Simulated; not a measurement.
**NiO (element-swapped structure): how the settings move a relaxation**

How sensitive is a relaxation of NiO (element-swapped structure) to its settings? A reference run comes first, then three runs with altered input.

Method: reference: DFT r2SCAN, plane waves, PAW, scalar-relativistic, collinear spin.

1 further run of the same task is left out (it didn't finish).

### 1 The system as given

It takes space group Fm-3m (No. 225, cubic). Conventional cell: a = 4.225 Å, b = 4.225 Å, c = 4.225 Å, α = 90.00°, β = 90.00°, γ = 90.00°. Ni (site symmetry m-3m) has 6 O at 2.11 Å as nearest neighbours. O (site symmetry m-3m) is surrounded by 6 Ni at 2.11 Å.

Structure file:

```cif
data_structure
_symmetry_space_group_name_H-M 'Fm-3m'
_symmetry_Int_Tables_number 225
_cell_length_a 4.2249
_cell_length_b 4.2249
_cell_length_c 4.2249
_cell_angle_alpha 90.000
_cell_angle_beta 90.000
_cell_angle_gamma 90.000
_cell_volume 75.41
loop_
_atom_site_label
_atom_site_type_symbol
_atom_site_symmetry_multiplicity
_atom_site_Wyckoff_symbol
_atom_site_fract_x
_atom_site_fract_y
_atom_site_fract_z
_atom_site_occupancy
Ni1 Ni 4 a 0.00000 0.00000 0.00000 1
O1 O 4 b 0.50000 0.00000 0.00000 1
```

### 2 Reference

Input file input.yaml:

```yaml
crystal:
  lattice:
    - [4.22491058, 2.11245529, 2.11245529]
    - [2.11245529, 4.22491058, 2.11245529]
    - [2.11245529, 2.11245529, 4.22491058]
  atoms:
    - { symbol: Ni, position: [0.0, 0.0, 0.0], spin: 1.6 }
    - { symbol: Ni, position: [0.5, 0.5, 0.5], spin: -1.6 }
    - { symbol: O, position: [0.25, 0.25, 0.25] }
    - { symbol: O, position: [0.75, 0.75, 0.75] }
kpoints:
  mp_grid: { grid: [7, 7, 7], shift: [0, 0, 0] }
magnetization:
  spin_polarized: true
scf:
  occupations: { method: fermi_dirac, width: 0.0235 }
hamiltonian:
  pseudopotentials: { kind: paw }
  xc: r2scan
basis:
  ecutwfc: 500
output:
  forces: true
  stress: true
  eigenvalues: true
relax:
  max_steps: 40
  cell: {}
```

Command:

```bash
$ dft run input.yaml --threads 1 --pin off --max-ram 2560MiB --backend cpu --events-out ev --progress --plain --runs-dir out
```

### 3 Changing settings: mp_grid.grid [2, 2, 2]

input.yaml: that of step 2 with these lines changed.

```diff
@@ -11,3 +11,3 @@
 kpoints:
-  mp_grid: { grid: [7, 7, 7], shift: [0, 0, 0] }
+  mp_grid: { grid: [2, 2, 2], shift: [0, 0, 0] }
 magnetization:
```

### 4 Changing settings: occupations.method cold, occupations.width 0.01, ecutwfc 500 eV, accuracy medium

input.yaml: that of step 2 with these lines changed.

```diff
@@ -15,3 +15,3 @@
 scf:
-  occupations: { method: fermi_dirac, width: 0.0235 }
+  occupations: { method: cold, width: 0.01 }
 hamiltonian:
@@ -20,3 +20,3 @@
 basis:
-  ecutwfc: 500
+  ecutwfc: "500 eV"
 output:
@@ -28 +28,2 @@
   cell: {}
+accuracy: medium
```

### 5 Variant: scf.algorithm density_mixing

input.yaml: that of step 2 with these lines changed.

```diff
@@ -16,2 +16,3 @@
   occupations: { method: fermi_dirac, width: 0.0235 }
+  algorithm: density_mixing
 hamiltonian:
```

**Question.** What will these runs give? Wanted: for each run, ending; energy change; pressure; gap; abs. moment; force.

The runs gave:

```
                                                                                run     ending       energy change  pressure (GPa)  gap (eV)  abs. moment (μB)  force (eV/Å)  cycles  time
                                                                          reference  converged                   0             0.0      2.52              3.46          0.00      51  59 s
                                                          1: mp_grid.grid [2, 2, 2]  converged      +85.2 meV/atom             0.0      2.93              3.33          0.00      76  30 s
2: occupations.method cold, occupations.width 0.01, ecutwfc 500 eV, accuracy medium  converged  0.0 meV/atom (σ→0)             0.0      2.52              3.46          0.00      43  54 s
                                                    3: scf.algorithm density_mixing  converged        0.0 meV/atom             0.0      2.52              3.46          0.00      51  62 s
```

Of the variants the dearest is «scf.algorithm density_mixing» (62 s), the cheapest «mp_grid.grid [2, 2, 2]» (30 s), on a shared host.

The reference has limits of its own: its magnetic state comes from one start and may not be the lowest.

These are semilocal Kohn-Sham gaps, which aren't the measured quantity. Such gaps usually fall short of the measured ones.

Timing: 4 of the runs behind this (inputs of 4 atoms) took 30 to 62 s of wall time each, on one thread of Arm Neoverse V1. The machines were shared with other jobs. The program was a development build.
